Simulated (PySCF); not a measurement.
# C₄H₄F₂O: core binding energies at several levels of theory

Aim: compute the core binding energies of C₄H₄F₂O (`F[C@@H]1C=CO[C@@H]1F`) at several levels, and see how far they spread and what each costs.

The runs use PySCF 2.14.0, with density-fitted response routines of our own; the level of theory stands in each step. All values are computed, except where a source is named. Atoms count from 0, in the outputs and in this text.

### 1 Starting geometry

11 atoms, charge 0, multiplicity 1; geometry from: GFN2-xTB. The atoms were then displaced at random by about 0.01 Å, so the start is not that level's minimum.

Bonds of the start (Å): F0–C1 1.40, C1–C2 1.50, C2–C3 1.34, C3–O4 1.37, O4–C5 1.39, C5–F6 1.37, C5–C1 1.56, C1–H7 1.08, C2–H8 1.05, C3–H9 1.04, C5–H10 1.10.

### 2 Relaxing the molecule at PBE0-D3(BJ)/def2-SVP

The job: settings as JSON, then the geometry in Å.

```
{"job": {"xc": "PBE0", "basis": "def2-SVP", "d3": "d3bj", "grid": 1, "shake": 0.01, "kind": "geom"}, "charge": 0, "multiplicity": 1}
F     -0.126620    -1.835030     0.983550
C     -0.507250    -0.799080     0.129310
C      0.487430    -0.544750    -0.961930
C      0.898320     0.734410    -0.901230
O      0.231240     1.451110     0.064030
C     -0.500700     0.579950     0.866140
F      0.134890     0.454310     2.078210
H     -1.481020    -1.048050    -0.259280
H      0.858930    -1.297380    -1.597390
H      1.543460     1.292840    -1.497390
H     -1.500570     0.985840     1.080310
```

Run with:

```console
> OMP_NUM_THREADS=1 python probes_run.py task.json out
```

The driver reads the jobs from task.json and runs them one after another.

Standard output:

```text
step   0  E = -428.92930463  max force = 0.048621
step   1  E = -428.92027958  max force = 0.058776
step   2  E = -428.93138068  max force = 0.016271
step   3  E = -428.93477733  max force = 0.006153
step   4  E = -428.93477281  max force = 0.009132
step   5  E = -428.93506920  max force = 0.001252
step   6  E = -428.93508858  max force = 0.000458
step   7  E = -428.93509471  max force = 0.000133
optimisation converged
```

It took 44 s on 1 thread of Arm Neoverse V1, shared host; peak memory 0.5 GiB.

The steps of the relaxation: (the energy doesn't fall at every step)

| step | energy from step 0 (eV) | largest force component (eV/Å) |
| --- | --- | --- |
| 0 | 0.0000 | 2.5002 |
| 1 | 0.2456 | 3.0224 |
| 2 | -0.0565 | 0.8367 |
| 3 | -0.1489 | 0.3164 |
| 4 | -0.1488 | 0.4696 |
| 5 | -0.1569 | 0.0644 |
| 6 | -0.1574 | 0.0236 |
| 7 | -0.1576 | 0.0068 |

Close pairs (by a distance rule), those that changed most:

| bond | before (Å) | after (Å) | change (Å) |
| --- | --- | --- | --- |
| C3–H9 | 1.041 | 1.090 | +0.049 |
| C2–H8 | 1.053 | 1.088 | +0.035 |
| F0–C1 | 1.396 | 1.366 | -0.030 |
| C1–H7 | 1.078 | 1.105 | +0.028 |
| C5–F6 | 1.374 | 1.351 | -0.023 |
| C3–O4 | 1.375 | 1.362 | -0.013 |
| C2–C3 | 1.345 | 1.334 | -0.011 |
| C1–C5 | 1.564 | 1.553 | -0.011 |

The end geometry stands in the next job.

| at the end point | value |
| --- | --- |
| point group (found at 0.08 Å tolerance) | C1 |
| rotational constants (GHz, main isotopes) | 3.940, 3.200, 2.009 |
| dipole moment (D) | 2.64 |

### 3 Core holes by ΔSCF: SCAN, X2C

The job: settings as JSON, then the geometry in Å.

```
{"job": {"kind": "xps"}, "charge": 0, "multiplicity": 1}
F      1.132085    -0.290628     1.726397
C      0.135917    -0.478598     0.811007
C      0.613422    -0.884384    -0.546489
C      0.055494    -0.056500    -1.430577
O     -0.733229     0.913324    -0.889935
C     -0.584441     0.862066     0.502379
F      0.182052     1.898692     0.905982
H     -0.570961    -1.213184     1.238563
H      1.256650    -1.734819    -0.760690
H      0.113709    -0.041070    -2.519086
H     -1.578592     0.969266     0.961531
```

With the program's defaults for keys left out, this is: delta-SCF UKS SCAN, pcX-2 on the ionised atom, pcseg-1 elsewhere, spin-free X2C.

Standard output:

```text
ground state, core basis on atom 0 (F), 149 functions
  cycle   1  E = -429.70701121  |g| = 7.98e-01
  cycle   2  E = -429.51290698  |g| = 1.37e+00
  cycle   3  E = -429.80820189  |g| = 1.29e-01
  cycle   4  E = -429.81105547  |g| = 5.73e-02
  cycle   5  E = -429.81170115  |g| = 1.96e-02
  cycle   6  E = -429.81177502  |g| = 1.07e-02
  cycle   7  E = -429.81180205  |g| = 3.63e-03
  cycle   8  E = -429.81180433  |g| = 8.19e-04
  cycle   9  E = -429.81180432  |g| = 3.08e-04
  E(ground) = -429.81840710 Eh
hole in F 1s of atom 0
  cycle   1  E = -403.45820258  |g| = 2.58e+00
  cycle   2  E = -402.59073611  |g| = 2.47e+00
  cycle   3  E = -403.94420783  |g| = 9.02e-01
  cycle   4  E = -404.23780182  |g| = 4.92e-01
  cycle   5  E = -404.32238207  |g| = 2.42e-01
  cycle   6  E = -404.34901216  |g| = 6.13e-02
  cycle   7  E = -404.35069796  |g| = 1.33e-02
  cycle   8  E = -404.35075504  |g| = 6.94e-03
  cycle   9  E = -404.35077297  |g| = 1.67e-03
  cycle  10  E = -404.35077511  |g| = 6.03e-04
  cycle  11  E = -404.35077567  |g| = 2.80e-04
  E(ion) = -404.36344877 Eh   <S^2> = 0.7578   hole on atom = 1.000   binding energy = 692.665 eV
ground state, core basis on atom 1 (C), 149 functions
  cycle   1  E = -429.77259713  |g| = 9.47e-02
  cycle   2  E = -429.77064071  |g| = 1.34e-01
  cycle   3  E = -429.77342044  |g| = 2.07e-02
  cycle   4  E = -429.77347579  |g| = 9.53e-03
  cycle   5  E = -429.77349379  |g| = 2.43e-03
  cycle   6  E = -429.77349508  |g| = 6.28e-04
  cycle   7  E = -429.77349710  |g| = 1.29e-04
  E(ground) = -429.77793796 Eh
hole in C 1s of atom 1
  cycle   1  E = -418.42495980  |g| = 1.51e+00
  cycle   2  E = -416.02828901  |g| = 2.66e+00
  cycle   3  E = -418.68724578  |g| = 8.33e-01
  cycle   4  E = -418.89301526  |g| = 4.88e-01
  cycle   5  E = -418.96899803  |g| = 1.49e-01
  cycle   6  E = -418.97486523  |g| = 9.06e-02
  cycle   7  E = -418.97839652  |g| = 2.22e-02
  cycle   8  E = -418.97858804  |g| = 7.69e-03
  cycle   9  E = -418.97861442  |g| = 4.02e-03
  cycle  10  E = -418.97862365  |g| = 1.97e-03
  cycle  11  E = -418.97862706  |g| = 9.24e-04
  cycle  12  E = -418.97862840  |g| = 4.93e-04
  E(ion) = -418.98390742 Eh   <S^2> = 0.7735   hole on atom = 1.000   binding energy = 293.721 eV
ground state, core basis on atom 2 (C), 149 functions
  cycle   1  E = -429.76997112  |g| = 5.99e-02
  cycle   2  E = -429.76966175  |g| = 4.18e-02
  cycle   3  E = -429.76955699  |g| = 4.58e-02
  cycle   4  E = -429.77007245  |g| = 8.84e-03
  cycle   5  E = -429.77008988  |g| = 1.32e-03
  cycle   6  E = -429.77009024  |g| = 4.05e-04
  E(ground) = -429.77538092 Eh
hole in C 1s of atom 2
  cycle   1  E = -418.51327620  |g| = 1.52e+00
  cycle   2  E = -417.49213207  |g| = 2.06e+00
  cycle   3  E = -418.92559401  |g| = 6.32e-01
  cycle   4  E = -419.01582133  |g| = 4.29e-01
  cycle   5  E = -419.08297587  |g| = 1.03e-01
  cycle   6  E = -419.08611753  |g| = 4.59e-02
  cycle   7  E = -419.08679291  |g| = 1.27e-02
  cycle   8  E = -419.08686208  |g| = 5.47e-03
  cycle   9  E = -419.08688425  |g| = 2.39e-03
  cycle  10  E = -419.08689084  |g| = 1.61e-03
  cycle  11  E = -419.08689240  |g| = 6.59e-04
  cycle  12  E = -419.08689365  |g| = 2.27e-04
  E(ion) = -419.09179790 Eh   <S^2> = 0.7822   hole on atom = 1.000   binding energy = 290.715 eV
ground state, core basis on atom 3 (C), 149 functions
  cycle   1  E = -429.77120965  |g| = 6.02e-02
  cycle   2  E = -429.77076090  |g| = 4.76e-02
  cycle   3  E = -429.77074982  |g| = 4.83e-02
  cycle   4  E = -429.77133835  |g| = 7.51e-03
  cycle   5  E = -429.77135111  |g| = 1.22e-03
  cycle   6  E = -429.77135269  |g| = 4.01e-04
  E(ground) = -429.77642168 Eh
hole in C 1s of atom 3
  cycle   1  E = -418.44569939  |g| = 1.51e+00
  cycle   2  E = -416.92706447  |g| = 2.31e+00
  cycle   3  E = -418.87560218  |g| = 5.61e-01
  cycle   4  E = -418.92419109  |g| = 4.68e-01
  cycle   5  E = -419.00362447  |g| = 1.63e-01
  cycle   6  E = -419.01378791  |g| = 6.30e-02
  cycle   7  E = -419.01550436  |g| = 2.24e-02
  cycle   8  E = -419.01585682  |g| = 1.04e-02
  cycle   9  E = -419.01604611  |g| = 7.69e-03
  cycle  10  E = -419.01619275  |g| = 6.38e-03
  cycle  11  E = -419.01625671  |g| = 2.96e-03
  cycle  12  E = -419.01626259  |g| = 1.00e-03
  cycle  13  E = -419.01626426  |g| = 5.40e-04
  cycle  14  E = -419.01626552  |g| = 2.38e-04
  E(ion) = -419.02022846 Eh   <S^2> = 0.8510   hole on atom = 1.000   binding energy = 292.691 eV
ground state, core basis on atom 4 (O), 149 functions
  cycle   1  E = -429.79553457  |g| = 9.87e-02
  cycle   2  E = -429.79397676  |g| = 9.22e-02
  cycle   3  E = -429.79450263  |g| = 7.70e-02
  cycle   4  E = -429.79585043  |g| = 7.69e-03
  cycle   5  E = -429.79586387  |g| = 1.55e-03
  cycle   6  E = -429.79586352  |g| = 4.13e-04
  E(ground) = -429.79859779 Eh
hole in O 1s of atom 4
  cycle   1  E = -409.13717616  |g| = 2.23e+00
  cycle   2  E = -408.14395838  |g| = 2.50e+00
  cycle   3  E = -409.69119006  |g| = 7.73e-01
  cycle   4  E = -409.80839122  |g| = 5.56e-01
  cycle   5  E = -409.95504979  |g| = 9.68e-02
  cycle   6  E = -409.95755256  |g| = 5.93e-02
  cycle   7  E = -409.95897287  |g| = 1.30e-02
  cycle   8  E = -409.95903260  |g| = 5.26e-03
  cycle   9  E = -409.95905033  |g| = 1.79e-03
  cycle  10  E = -409.95905406  |g| = 1.47e-03
  cycle  11  E = -409.95905890  |g| = 1.03e-03
  cycle  12  E = -409.95906348  |g| = 7.76e-04
  cycle  13  E = -409.95907009  |g| = 5.50e-04
  cycle  14  E = -409.95907291  |g| = 2.52e-04
  E(ion) = -409.96250791 Eh   <S^2> = 0.7661   hole on atom = 1.000   binding energy = 539.767 eV
ground state, core basis on atom 5 (C), 149 functions
  cycle   1  E = -429.77431827  |g| = 9.18e-02
  cycle   2  E = -429.77148196  |g| = 1.41e-01
  cycle   3  E = -429.77499701  |g| = 3.21e-02
  cycle   4  E = -429.77510362  |g| = 2.30e-02
  cycle   5  E = -429.77524412  |g| = 1.51e-03
  cycle   6  E = -429.77524505  |g| = 5.97e-04
  cycle   7  E = -429.77524625  |g| = 1.07e-04
  E(ground) = -429.77965204 Eh
hole in C 1s of atom 5
  cycle   1  E = -418.38245560  |g| = 1.51e+00
  cycle   2  E = -414.95236212  |g| = 2.95e+00
  cycle   3  E = -418.59648485  |g| = 8.78e-01
  cycle   4  E = -418.84337976  |g| = 5.10e-01
  cycle   5  E = -418.92288724  |g| = 1.51e-01
  cycle   6  E = -418.92935503  |g| = 6.22e-02
  cycle   7  E = -418.93083720  |g| = 1.84e-02
  cycle   8  E = -418.93095826  |g| = 7.93e-03
  cycle   9  E = -418.93098720  |g| = 3.56e-03
  cycle  10  E = -418.93099187  |g| = 2.63e-03
  cycle  11  E = -418.93099510  |g| = 9.65e-04
  cycle  12  E = -418.93099550  |g| = 4.19e-04
  E(ion) = -418.93534115 Eh   <S^2> = 0.7737   hole on atom = 1.000   binding energy = 295.089 eV
ground state, core basis on atom 6 (F), 149 functions
  cycle   1  E = -429.81106102  |g| = 1.19e-01
  cycle   2  E = -429.81055507  |g| = 7.33e-02
  cycle   3  E = -429.81067856  |g| = 6.76e-02
  cycle   4  E = -429.81131123  |g| = 5.29e-03
  cycle   5  E = -429.81131822  |g| = 1.20e-03
  cycle   6  E = -429.81131774  |g| = 5.72e-04
  cycle   7  E = -429.81131735  |g| = 1.13e-04
  E(ground) = -429.81791509 Eh
hole in F 1s of atom 6
  cycle   1  E = -403.44902588  |g| = 2.58e+00
  cycle   2  E = -402.52969775  |g| = 2.50e+00
  cycle   3  E = -403.98813297  |g| = 8.52e-01
  cycle   4  E = -404.28453694  |g| = 3.65e-01
  cycle   5  E = -404.33013421  |g| = 1.34e-01
  cycle   6  E = -404.33527867  |g| = 5.87e-02
  cycle   7  E = -404.33654064  |g| = 1.94e-02
  cycle   8  E = -404.33672602  |g| = 6.42e-03
  cycle   9  E = -404.33674846  |g| = 9.82e-04
  cycle  10  E = -404.33674757  |g| = 4.13e-04
  E(ion) = -404.34938106 Eh   <S^2> = 0.7575   hole on atom = 1.000   binding energy = 693.034 eV
```

Wall time 57 s (1 thread of Arm Neoverse V1, shared host); peak memory 0.58 GiB.

The holes in one table. −ε is the ground-state orbital energy:

| hole | stands for | environment | ΔSCF (eV) | −ε (eV) | ⟨S²⟩ |
| --- | --- | --- | --- | --- | --- |
| F1s on F0 | F0 | fluorine on an sp3 carbon | 692.66 | 666.7 | 0.758 |
| C1s on C1 | C1 | allylic sp3 CH bonded to F | 293.72 | 276.5 | 0.773 |
| C1s on C2 | C2 | β carbon of an enol-ether or enamine type C=C | 290.72 | 274.0 | 0.782 |
| C1s on C3 | C3 | alkene carbon bearing oxygen | 292.69 (doubtful) | 275.8 | 0.851 |
| O1s on O4 | O4 | ether oxygen | 539.77 | 518.1 | 0.766 |
| C1s on C5 | C5 | sp3 CH bonded to F and O | 295.09 | 277.7 | 0.774 |
| F1s on F6 | F6 | fluorine on an sp3 carbon | 693.03 | 667.0 | 0.758 |

Doubtful: the ion did not converge, its hole moved, or its ⟨S²⟩ is well above 0.75.

### 4 Core holes by ΔSCF: B3LYP, X2C

Settings changed since step 3:

```diff
@@ -1,2 +1,2 @@
-{"job": {"kind": "xps"}, "charge": 0, "multiplicity": 1}
+{"job": {"kind": "xps", "xc": "B3LYP"}, "charge": 0, "multiplicity": 1}
 F      1.132085    -0.290628     1.726397
```

With the program's defaults for keys left out, this is: delta-SCF UKS B3LYP, pcX-2 on the ionised atom, pcseg-1 elsewhere, spin-free X2C.

Standard output:

```text
ground state, core basis on atom 0 (F), 149 functions
  cycle   1  E = -429.84942400  |g| = 8.19e-01
  cycle   2  E = -429.69199110  |g| = 1.30e+00
  cycle   3  E = -429.96158814  |g| = 9.04e-02
  cycle   4  E = -429.96264189  |g| = 5.35e-02
  cycle   5  E = -429.96326355  |g| = 1.57e-02
  cycle   6  E = -429.96331899  |g| = 6.22e-03
  cycle   7  E = -429.96332717  |g| = 1.38e-03
  cycle   8  E = -429.96332541  |g| = 2.25e-04
  E(ground) = -429.96316800 Eh
hole in F 1s of atom 0
  cycle   1  E = -403.62106841  |g| = 2.60e+00
  cycle   2  E = -403.12190756  |g| = 2.37e+00
  cycle   3  E = -404.30591840  |g| = 6.78e-01
  cycle   4  E = -404.44284884  |g| = 4.05e-01
  cycle   5  E = -404.51286310  |g| = 1.26e-01
  cycle   6  E = -404.51920745  |g| = 4.37e-02
  cycle   7  E = -404.52005613  |g| = 6.75e-03
  cycle   8  E = -404.52007179  |g| = 3.12e-03
  cycle   9  E = -404.52007633  |g| = 6.97e-04
  cycle  10  E = -404.52007678  |g| = 2.58e-04
  E(ion) = -404.52006689 Eh   <S^2> = 0.7553   hole on atom = 1.000   binding energy = 692.342 eV
ground state, core basis on atom 1 (C), 149 functions
  cycle   1  E = -429.91753244  |g| = 7.58e-02
  cycle   2  E = -429.91650664  |g| = 1.02e-01
  cycle   3  E = -429.91818999  |g| = 1.09e-02
  cycle   4  E = -429.91819947  |g| = 6.37e-03
  cycle   5  E = -429.91820782  |g| = 9.91e-04
  cycle   6  E = -429.91820855  |g| = 1.80e-04
  E(ground) = -429.91830610 Eh
hole in C 1s of atom 1
  cycle   1  E = -418.57350337  |g| = 1.52e+00
  cycle   2  E = -417.08970160  |g| = 2.34e+00
  cycle   3  E = -419.00623021  |g| = 5.17e-01
  cycle   4  E = -419.07359549  |g| = 3.56e-01
  cycle   5  E = -419.11818511  |g| = 8.95e-02
  cycle   6  E = -419.12085024  |g| = 3.86e-02
  cycle   7  E = -419.12147505  |g| = 9.61e-03
  cycle   8  E = -419.12151154  |g| = 2.63e-03
  cycle   9  E = -419.12151577  |g| = 1.09e-03
  cycle  10  E = -419.12151744  |g| = 7.24e-04
  cycle  11  E = -419.12151721  |g| = 2.34e-04
  E(ion) = -419.12160417 Eh   <S^2> = 0.7612   hole on atom = 1.000   binding energy = 293.793 eV
ground state, core basis on atom 2 (C), 149 functions
  cycle   1  E = -429.91563553  |g| = 4.71e-02
  cycle   2  E = -429.91554002  |g| = 3.32e-02
  cycle   3  E = -429.91568234  |g| = 1.92e-02
  cycle   4  E = -429.91574917  |g| = 5.76e-03
  cycle   5  E = -429.91575528  |g| = 8.58e-04
  cycle   6  E = -429.91575680  |g| = 1.89e-04
  E(ground) = -429.91556101 Eh
hole in C 1s of atom 2
  cycle   1  E = -418.66234599  |g| = 1.52e+00
  cycle   2  E = -417.89335877  |g| = 1.93e+00
  cycle   3  E = -419.13179483  |g| = 4.93e-01
  cycle   4  E = -419.18259643  |g| = 3.48e-01
  cycle   5  E = -419.22631456  |g| = 6.49e-02
  cycle   6  E = -419.22772824  |g| = 2.20e-02
  cycle   7  E = -419.22790764  |g| = 5.85e-03
  cycle   8  E = -419.22792555  |g| = 2.40e-03
  cycle   9  E = -419.22793089  |g| = 1.10e-03
  cycle  10  E = -419.22793322  |g| = 6.09e-04
  cycle  11  E = -419.22793341  |g| = 2.13e-04
  E(ion) = -419.22770692 Eh   <S^2> = 0.7662   hole on atom = 1.000   binding energy = 290.831 eV
ground state, core basis on atom 3 (C), 149 functions
  cycle   1  E = -429.91684789  |g| = 4.81e-02
  cycle   2  E = -429.91656824  |g| = 4.29e-02
  cycle   3  E = -429.91687875  |g| = 2.25e-02
  cycle   4  E = -429.91699576  |g| = 6.96e-03
  cycle   5  E = -429.91700604  |g| = 6.67e-04
  cycle   6  E = -429.91700572  |g| = 1.75e-04
  E(ground) = -429.91685148 Eh
hole in C 1s of atom 3
  cycle   1  E = -418.59590283  |g| = 1.52e+00
  cycle   2  E = -417.65079378  |g| = 2.04e+00
  cycle   3  E = -419.07766688  |g| = 4.18e-01
  cycle   4  E = -419.11767807  |g| = 2.88e-01
  cycle   5  E = -419.15352321  |g| = 9.07e-02
  cycle   6  E = -419.15661950  |g| = 2.19e-02
  cycle   7  E = -419.15684700  |g| = 5.97e-03
  cycle   8  E = -419.15689852  |g| = 3.80e-03
  cycle   9  E = -419.15693218  |g| = 2.21e-03
  cycle  10  E = -419.15695485  |g| = 1.39e-03
  cycle  11  E = -419.15695955  |g| = 6.93e-04
  cycle  12  E = -419.15695938  |g| = 1.65e-04
  E(ion) = -419.15678895 Eh   <S^2> = 0.7847   hole on atom = 1.000   binding energy = 292.796 eV
ground state, core basis on atom 4 (O), 149 functions
  cycle   1  E = -429.94036776  |g| = 6.89e-02
  cycle   2  E = -429.94007462  |g| = 5.03e-02
  cycle   3  E = -429.94024729  |g| = 3.87e-02
  cycle   4  E = -429.94050527  |g| = 6.16e-03
  cycle   5  E = -429.94051508  |g| = 7.13e-04
  cycle   6  E = -429.94051525  |g| = 2.17e-04
  E(ground) = -429.94031437 Eh
hole in O 1s of atom 4
  cycle   1  E = -409.29689885  |g| = 2.24e+00
  cycle   2  E = -408.61374250  |g| = 2.37e+00
  cycle   3  E = -409.98522962  |g| = 5.59e-01
  cycle   4  E = -410.03404533  |g| = 4.12e-01
  cycle   5  E = -410.11212754  |g| = 5.61e-02
  cycle   6  E = -410.11310711  |g| = 2.55e-02
  cycle   7  E = -410.11335323  |g| = 5.39e-03
  cycle   8  E = -410.11336422  |g| = 1.79e-03
  cycle   9  E = -410.11336508  |g| = 3.92e-04
  E(ion) = -410.11315238 Eh   <S^2> = 0.7573   hole on atom = 1.000   binding energy = 539.525 eV
ground state, core basis on atom 5 (C), 149 functions
  cycle   1  E = -429.91963442  |g| = 6.96e-02
  cycle   2  E = -429.91863617  |g| = 9.36e-02
  cycle   3  E = -429.92014672  |g| = 1.74e-02
  cycle   4  E = -429.92017654  |g| = 1.17e-02
  cycle   5  E = -429.92021217  |g| = 1.13e-03
  cycle   6  E = -429.92021234  |g| = 2.05e-04
  E(ground) = -429.92006492 Eh
hole in C 1s of atom 5
  cycle   1  E = -418.53074865  |g| = 1.51e+00
  cycle   2  E = -415.83716927  |g| = 2.79e+00
  cycle   3  E = -418.86360551  |g| = 6.98e-01
  cycle   4  E = -419.01678068  |g| = 4.13e-01
  cycle   5  E = -419.06967564  |g| = 1.09e-01
  cycle   6  E = -419.07322399  |g| = 4.22e-02
  cycle   7  E = -419.07388288  |g| = 1.40e-02
  cycle   8  E = -419.07395791  |g| = 4.40e-03
  cycle   9  E = -419.07396710  |g| = 2.09e-03
  cycle  10  E = -419.07397050  |g| = 8.86e-04
  cycle  11  E = -419.07397052  |g| = 3.12e-04
  E(ion) = -419.07383071 Eh   <S^2> = 0.7622   hole on atom = 1.000   binding energy = 295.141 eV
ground state, core basis on atom 6 (F), 149 functions
  cycle   1  E = -429.96249330  |g| = 8.62e-02
  cycle   2  E = -429.96214858  |g| = 6.39e-02
  cycle   3  E = -429.96252686  |g| = 3.82e-02
  cycle   4  E = -429.96273001  |g| = 3.20e-03
  cycle   5  E = -429.96273135  |g| = 9.82e-04
  cycle   6  E = -429.96273148  |g| = 2.77e-04
  E(ground) = -429.96274452 Eh
hole in F 1s of atom 6
  cycle   1  E = -403.61087276  |g| = 2.60e+00
  cycle   2  E = -403.16436902  |g| = 2.35e+00
  cycle   3  E = -404.33592894  |g| = 6.41e-01
  cycle   4  E = -404.44869162  |g| = 3.87e-01
  cycle   5  E = -404.50250185  |g| = 1.02e-01
  cycle   6  E = -404.50578676  |g| = 4.18e-02
  cycle   7  E = -404.50652517  |g| = 1.42e-02
  cycle   8  E = -404.50662632  |g| = 2.49e-03
  cycle   9  E = -404.50662949  |g| = 4.32e-04
  E(ion) = -404.50666240 Eh   <S^2> = 0.7552   hole on atom = 1.000   binding energy = 692.695 eV
```

Wall time 62 s (1 thread of Arm Neoverse V1, shared host); peak memory 0.58 GiB.

Binding energies by hole, beside the orbital energy of the ground state; the difference holds orbital relaxation and, for a density functional, its self-interaction error:

| hole | stands for | environment | ΔSCF (eV) | −ε (eV) | ⟨S²⟩ |
| --- | --- | --- | --- | --- | --- |
| F1s on F0 | F0 | fluorine on an sp3 carbon | 692.34 | 672.1 | 0.755 |
| C1s on C1 | C1 | allylic sp3 CH bonded to F | 293.79 | 279.8 | 0.761 |
| C1s on C2 | C2 | β carbon of an enol-ether or enamine type C=C | 290.83 | 277.3 | 0.766 |
| C1s on C3 | C3 | alkene carbon bearing oxygen | 292.80 | 279.2 | 0.785 |
| O1s on O4 | O4 | ether oxygen | 539.52 | 522.3 | 0.757 |
| C1s on C5 | C5 | sp3 CH bonded to F and O | 295.14 | 281.0 | 0.762 |
| F1s on F6 | F6 | fluorine on an sp3 carbon | 692.70 | 672.4 | 0.755 |

[end of part 1 of 4]
